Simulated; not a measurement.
# Monolayer HfO2 (1T type, a generated structure): simulated STM

The task: relax monolayer HfO2 (1T type, a generated structure) and compute the vacuum tail of its states by energy, as an STM tip samples it.

Computed with an electronic-structure code (DFT PBE+D3(BJ), scalar-relativistic, plane waves, PAW, unless a step's input says otherwise).

### Step 1. The structure to begin with

The structure is trigonal, space group P-3m1 (No. 164). The conventional cell has a = 3.243 Å, b = 3.243 Å, c = 19.750 Å, α = 90.00°, β = 90.00°, γ = 120.00°. Around Hf (site symmetry -3m) lie 6 O at 2.32 Å. Around O (site symmetry 3m) lie 3 Hf at 2.32 Å.

Structure file:

```xyz
3
Lattice="3.2426 0.0000 0.0000 -1.6213 2.8082 0.0000 0.0000 0.0000 19.7502" Properties=species:S:1:pos:R:3 pbc="T T T"
Hf    0.0000    0.0000    9.8751
O     0.0000    1.8721   11.2502
O     1.6213    0.9361    8.5000
```

Free-standing sheet.

### Step 2. Relaxing the sheet and its cell in the plane

File input.yaml:

```yaml
crystal:
  lattice:
    - [3.24258, 0.0, 0.0]
    - [-1.62129, 2.80815665, 0.0]
    - [0.0, 0.0, 19.7502301011]
  atoms:
    - { symbol: Hf, position: [0.0, 0.0, 0.5] }
    - { symbol: O, position: [0.33333333, 0.66666667, 0.5696252673] }
    - { symbol: O, position: [0.66666667, 0.33333333, 0.4303747327] }
basis:
  ecutwfc: 420
  fft_grid_basis: typed
kpoints:
  mp_grid: { grid: [12, 12, 1] }
hamiltonian:
  xc: pbe
  dispersion: d3bj
scf:
  occupations: { method: gaussian, width: 0.05 }
output:
  forces: true
  eigenvalues: true
  stress: true
efield:
  axis: 3
  dipole_correction: true
  ramp_width: 0.04
relax:
  adjacent_minimum: "off"
  f_tol: 0.02
  max_steps: 60
  cell: { fix: [c, alpha, beta], stress_tol: 0.05 }
```

On the command line:

```bash
$ dft run input.yaml --threads 1 --pin off --max-ram 2211MiB --backend cpu --events-out ev --progress --plain --runs-dir out
```

What it wrote:

```text
Warning: RAYON_NUM_THREADS=1 ignored (pool sized by the plan → 1); use --threads N
Engine: dft, aarch64-unknown-linux-gnu
Pseudopotentials: kind: paw
Pseudopotential: Hf, paw, valence charge 26, recommended cutoff 420 eV (normal), Hf.paw
Pseudopotential: O, paw, valence charge 6, recommended cutoff 420 eV (normal), O.paw
Functional definition: PBE
  parameter kappa = 0.804
  parameter beta = 0.06672455060314922
  exchange = pbe_x(kappa = kappa, mu = beta*pi^2/3)
  correlation = pbe_c(beta = beta)
Crystal: 3 atoms, lattice volume = 179.839 Å³
Basis set: ecut = 420 eV, 3619 PW (Γ), exchange–correlation on 48×48×270 points (8 copies of the dense FFT grid, shifted against one another)
Bands: 23, of which v1, the nominal top of the filled ones, is band 19 counted from 1 (18 counted from 0)
Symmetry: 6 space group operations
k-points: 19 of 144 (time reversal used)
Non-local potential: Hf, projectors of the file, l = 0: 3, l = 1: 2, l = 2: 2, l = 3: 3
Non-local potential: O, projectors of the file, l = 0: 2, l = 1: 2, l = 2: 1
PAW form: soft (Blöchl's): semilocal exchange-correlation on the pseudo side does not see the compensation charge
PAW one-centre angular grid: Hf, 590 points (default); XC on 64 Gauss nodes
PAW one-centre angular grid: O, 110 points (default); XC on 64 Gauss nodes
Initial density: superposition of atomic densities (neutral atoms: chi_scale 0, normalization atom), corrected by the library's trained network
Initial wavefunctions: pseudopotential atomic-orbital guess
Functional: x = pbe(κ = 0.804, μ = 0.2195149727645171), c = pbe(β = 0.06672455060314922)
SCF iter   1: F=—  HF=-16858.989864 eV  |F-HF|=—  |Δ(HF+E_count)|=         —  Δρ=2.72e-3  dr2=1.89e-2  ethr=1.77e-3  p=0.000 e·Å  D=1.86e-13 V/Å  ΔV_dip=-0.00 eV  dr2_dipole=2.64e-8  V_vac-E_F(+/−)=7.51/7.51 eV  ⟨swp⟩=7.3  Hψ=2164  notcnv=0
efield: sawtooth ramp at fractional position 0.9800 (placed from the atoms, in the widest stretch of the axis that holds none; the zero of the levels goes with the place), width 0.0400; the density the first Hamiltonian is built on has a dipole p = 0.000 e·Å; the dipole correction subtracts the counter field D = 1.86e-13 V/Å, which shifts the + side's vacuum level by -0.00 eV against the − side's; the planar-averaged density in the ramp window peaks in size at 5.9e-6 e/Å³
preconditioner: auto → none  [insulator: Δε(μ)=2.417 eV  Ē_g=16.690 eV  σ=0.050 eV  W_gap=1.00  n_scr=12 (ndim 8)  ℏωp=16.6 eV  f_vac=0.737  D(μ)=0.00/eV (n_scr^D=0)  ε∞_Penn≈2.0]
SCF iter   2: F=—  HF=-16858.994284 eV  |F-HF|=—  |Δ(HF+E_count)|=   4.42e-3  Δρ=3.91e-3  dr2=3.63e-2  ethr=4.97e-5  p=-0.000 e·Å  D=-1.15e-4 V/Å  ΔV_dip=0.00 eV  dr2_dipole=5.40e-7  V_vac-E_F(+/−)=7.54/7.54 eV  ⟨swp⟩=2.1  Hψ=947  notcnv=0
SCF iter   3: F=—  HF=-16858.988327 eV  |F-HF|=—  |Δ(HF+E_count)|=   5.96e-3  Δρ=8.59e-4  dr2=1.48e-3  ethr=4.97e-5  p=0.000 e·Å  D=1.14e-4 V/Å  ΔV_dip=-0.00 eV  dr2_dipole=5.77e-7  V_vac-E_F(+/−)=7.59/7.59 eV  ⟨swp⟩=2.0  Hψ=782  notcnv=0
SCF iter   4: F=—  HF=-16858.988749 eV  |F-HF|=—  |Δ(HF+E_count)|=   4.23e-4  Δρ=2.17e-4  dr2=1.27e-4  ethr=3.89e-6  p=-0.001 e·Å  D=-5.60e-4 V/Å  ΔV_dip=0.01 eV  dr2_dipole=1.41e-5  V_vac-E_F(+/−)=7.65/7.64 eV  ⟨swp⟩=2.9  Hψ=803  notcnv=0
SCF iter   5: F=—  HF=-16858.988968 eV  |F-HF|=—  |Δ(HF+E_count)|=   2.19e-4  Δρ=4.65e-4  dr2=8.72e-4  ethr=3.35e-7  p=0.002 e·Å  D=1.68e-3 V/Å  ΔV_dip=-0.03 eV  dr2_dipole=1.27e-4  V_vac-E_F(+/−)=7.64/7.68 eV  ⟨swp⟩=3.0  Hψ=803  notcnv=0
SCF iter   6: F=—  HF=-16858.988888 eV  |F-HF|=—  |Δ(HF+E_count)|=   8.03e-5  Δρ=5.22e-5  dr2=6.49e-6  ethr=3.35e-7  p=-0.000 e·Å  D=-1.19e-4 V/Å  ΔV_dip=0.00 eV  dr2_dipole=6.73e-7  V_vac-E_F(+/−)=7.67/7.67 eV  ⟨swp⟩=2.1  Hψ=699  notcnv=0
SCF iter   7: F=—  HF=-16858.988827 eV  |F-HF|=—  |Δ(HF+E_count)|=   6.08e-5  Δρ=1.01e-5  dr2=1.45e-7  ethr=1.71e-8  p=-0.000 e·Å  D=-1.38e-5 V/Å  ΔV_dip=0.00 eV  dr2_dipole=4.90e-9  V_vac-E_F(+/−)=7.67/7.67 eV  ⟨swp⟩=2.0  Hψ=689  notcnv=0
SCF iter   8: F=-16858.988827 eV  HF=-16858.988827 eV  |F-HF|=7.28e-12  |Δ(HF+E_count)|=   2.71e-7  Δρ=2.10e-6  dr2=5.66e-9  ethr=2.63e-10  p=0.000 e·Å  D=4.58e-6 V/Å  ΔV_dip=-0.00 eV  dr2_dipole=2.14e-10  V_vac-E_F(+/−)=7.67/7.67 eV  ⟨swp⟩=7.7  Hψ=2351  notcnv=0
SCF 1 converged in 8 iterations: F = -16858.988827 eV  dr2 = 5.66e-9
relax step   1: F+E_penalty+E_count = -16858.98882742 eV  Δ(F+E_penalty+E_count) = +0.000e0 eV  max|allowed force component| = 5.183e0 eV/Å  Δτ_max = 0.0000 Å  P = -7.075 GPa  Ω = 179.839 Å³  fix = [c, alpha, beta]  reactions: c -12.694 GPa  (8 SCF iters, dr2 threshold 1.00e-7 eV, accepted)
[... 17 lines left out ...]
relax step   2: F+E_penalty+E_count = -16860.66254468 eV  Δ(F+E_penalty+E_count) = -1.674e0 eV  max|allowed force component| = 3.089e0 eV/Å  Δτ_max = 0.1950 Å  P = -4.166 GPa  Ω = 178.609 Å³  energy of the carried Pulay correction = +1.096e-3 eV  fix = [c, alpha, beta]  reactions: c -6.550 GPa  (9 SCF iters, dr2 threshold 3.00e-7 eV, accepted)
[... 19 lines left out ...]
relax step   3: F+E_penalty+E_count = -16861.30101983 eV  Δ(F+E_penalty+E_count) = -6.385e-1 eV  max|allowed force component| = 1.248e-1 eV/Å  Δτ_max = 0.1950 Å  P = +1.084 GPa  Ω = 175.435 Å³  energy of the carried Pulay correction = +3.960e-3 eV  fix = [c, alpha, beta]  reactions: c +0.232 GPa  (11 SCF iters, dr2 threshold 3.00e-7 eV, accepted)
[... 12 lines left out ...]
relax step   4: F+E_penalty+E_count = -16861.31335323 eV  Δ(F+E_penalty+E_count) = -1.233e-2 eV  max|allowed force component| = 8.111e-2 eV/Å  Δτ_max = 0.0116 Å  P = -0.341 GPa  Ω = 180.899 Å³  energy of the carried Pulay correction = -9.383e-4 eV  fix = [c, alpha, beta]  reactions: c -0.161 GPa  (7 SCF iters, dr2 threshold 3.00e-7 eV, accepted)
[... 11 lines left out ...]
relax step   5: F+E_penalty+E_count = -16861.31580469 eV  Δ(F+E_penalty+E_count) = -2.451e-3 eV  max|allowed force component| = 4.638e-4 eV/Å  Δτ_max = 0.0002 Å  P = -0.014 GPa  Ω = 179.830 Å³  energy of the carried Pulay correction = +8.457e-6 eV  fix = [c, alpha, beta]  reactions: c -0.016 GPa  (6 SCF iters, dr2 threshold 3.00e-7 eV, accepted)
[... 12 lines left out ...]
relax step   6: F+E_penalty+E_count = -16861.31580470 eV  Δ(F+E_penalty+E_count) = -1.501e-8 eV  max|allowed force component| = 5.150e-4 eV/Å  Δτ_max = 0.0000 Å  P = +0.002 GPa  Ω = 179.830 Å³  fix = [c, alpha, beta]  reactions: c -0.003 GPa  stress off target by 3.96e-3 GPa on what of the cell is left free  SCF on the basis re-selected at this cell (its energy is not comparable with the rows above)  (6 SCF iters)
basis re-selected at this cell: Δ(F+E_penalty+E_count) = -1.501e-8 eV, ΔP = +0.015 GPa vs the last step (what re-selecting the basis moved, of the pressure what is left beyond the Pulay correction that the steps carried, after the strain that the cell walked since its last selection, with what the two solves' SCF thresholds leave and, on support functions, any second-order correction that the steps lacked; it is no measure of the basis error at this ecutwfc). This SCF's stress stands 3.96e-3 GPa from its target on what of the cell is left free (relax.cell.stress_tol is 5.00e-2 GPa) and its largest allowed force component is 5.15e-4 eV/Å (relax.f_tol is 2.00e-2 eV/Å): within both
SCF converged after 6 iterations
Free energy (F): -16861.315805 eV
Harris-Foulkes:  -16861.315805 eV  (|F-HF|=3.64e-12)
Internal energy: -16861.315805 eV  (E = F + TS)
E sigma→0 (E₀):  -16861.315805 eV
Fermi energy:    -1.284243 eV
Dipole field:    D = 0.000013 V/Å  (p = 0.000013 e·Å, saw-weighted, corrected)
Work function:   Φ+ = 5.4415 eV   Φ− = 5.4419 eV
Levels:          The Fermi level and band energies are counted from a zero that moves with the ramp; work functions are not
--- Per-component energies (eV) ---
  E_band       = -659.364287
  E_kinetic    = 770.138083
  E_local      = -41850.018378  (includes V_loc(G=0)·N_el)
  E_nonlocal   = -1147.055471
  E_hartree    = 20333.947630
  E_xc         = -447.072242
  E_vxc        = -453.720192  (∫ρ·V_xc dr)
  E_paw        = -7243.288943  (= ΣΔE_a)
  E_vpaw       = 1353.391550  (= ΣTr[D̂ρ^β])
  E_aug_tail   = 0.004922  (compensation charges beyond the density's cutoff)
  E_efield     = 0.000000  (sawtooth field / dipole correction)
  E_vefield    = -0.000000  (∫n·V_field dr)
  E_ewald      = 12722.349961
  E_disp       = -0.321367  (pairwise vdW)
  E_smearing   = -0.000000  (= −TS)
  E_closure    = 0.000000  (closes the sum)
  Σ components = -16861.315805   (vs F -16861.315805, Δ=0.00e0)
--- Forces (eV/Å), atoms counted from 1 ---
  atom   1  Hf    -0.00000000    -0.00000000    -0.00040240
  atom   2  O      0.00000000    -0.00000000    -0.00011228
  atom   3  O      0.00000000     0.00000000     0.00051515
  max |Σ_I F_I| component: 4.69e-7 eV/Å
--- Stress (GPa, compression-positive) ---
        0.003961       0.000000       0.000000
        0.000000       0.003961       0.000000
       -0.000000       0.000000      -0.003032
  P = ⅓ Tr σ = 0.0016 GPa (0.016 kbar)
--- Band table (eV; the first three rows and the last of 19) ---
  k-point 0: bands = ["-63.7889", "-32.6909", "-32.2247", "-32.2247", "-20.7856", "-19.0759", "-13.6440", "-13.6440", "-13.6425", "-13.6055", "-13.6055", "-13.5214", "-13.4741", "-7.2717", "-7.2717", "-6.9375", "-4.2980", "-3.9154", "-3.9154", "1.4467", "1.4467", "1.8202", "3.6228"]
  k-point 1: bands = ["-63.7865", "-32.6795", "-32.2832", "-32.2349", "-20.6776", "-19.1349", "-13.6412", "-13.6409", "-13.6405", "-13.6085", "-13.6060", "-13.5266", "-13.4833", "-7.2395", "-7.1845", "-6.8552", "-4.2696", "-4.1391", "-4.0175", "1.4360", "1.6123", "2.0343", "3.6885"]
  k-point 2: bands = ["-63.7799", "-32.6486", "-32.4379", "-32.2626", "-20.3928", "-19.2846", "-13.6373", "-13.6324", "-13.6301", "-13.6159", "-13.6073", "-13.5397", "-13.5059", "-7.1485", "-6.9503", "-6.6473", "-4.8787", "-4.2602", "-3.9496", "1.3738", "2.0343", "2.4664", "3.8319"]
  k-point 18: bands = ["-63.7481", "-32.7665", "-32.7665", "-32.4926", "-19.4914", "-19.4912", "-13.6399", "-13.6326", "-13.6326", "-13.6023", "-13.5649", "-13.5585", "-13.5585", "-6.6006", "-6.5566", "-6.5565", "-4.8022", "-4.8022", "-4.3643", "1.3830", "2.7086", "2.7087", "6.3359"]
--- Relaxed structure (5 steps of the walk, 5 accepted, 1 SCFs on fresh bases) ---
  F+E_penalty+E_count = -16861.31580470 eV   max|allowed force component| = 5.150e-4 eV/Å   (the final SCF, on the basis selected at the relaxed cell)
  cell:  # Å, volume = 179.8296 Å³
    - [3.242494162753961, -5.900677099322041e-34, -7.826210166494028e-131]
    - [-1.6212470813769806, 2.8080823165676847, -2.716904067802707e-130]
    - [-4.7668662519505774e-130, -2.186058710098585e-129, 19.7502301011]
  atoms:
    - { symbol: Hf, position: [1.931613225388094e-34, 1.9050950727598435e-36, 0.5000004915875556] }
    - { symbol: O, position: [0.3333333333333333, 0.6666666666666666, 0.5492812430841776] }
    - { symbol: O, position: [0.6666666666666666, 0.3333333333333333, 0.45071826532826675] }
```

Wall time 47 s (1 thread of Arm Neoverse V2, shared host); peak memory 0.47 GiB.

The steps of the relaxation:

```csv
step,energy from step 1 (eV/cell),largest force component (eV/Å)
1,0.0000,5.1826
2,-1.6737,3.0887
3,-2.3122,0.1248
4,-2.3245,0.0811
5,-2.3270,0.0005
6,-2.3270,0.0005
```

Step 1 is the start. Step 6 repeats the geometry before it on a plane-wave basis chosen anew for that cell, so its energy need not be comparable with the rows above.

A dipole layer in the vacuum cancels the field that periodic copies would set up if the slab's two faces differ.

Read from this run: gap on the mesh 4.84 eV.

### Step 3. The cell for the images

Clean surface before relaxation. Its planes from the bottom up:

| plane | atoms per cell | height over the lowest (Å) |
| --- | --- | --- |
| 1 | O | 0.00 |
| 2 | Hf | 0.97 |
| 3 | O | 1.95 |

[end of part 1 of 2]
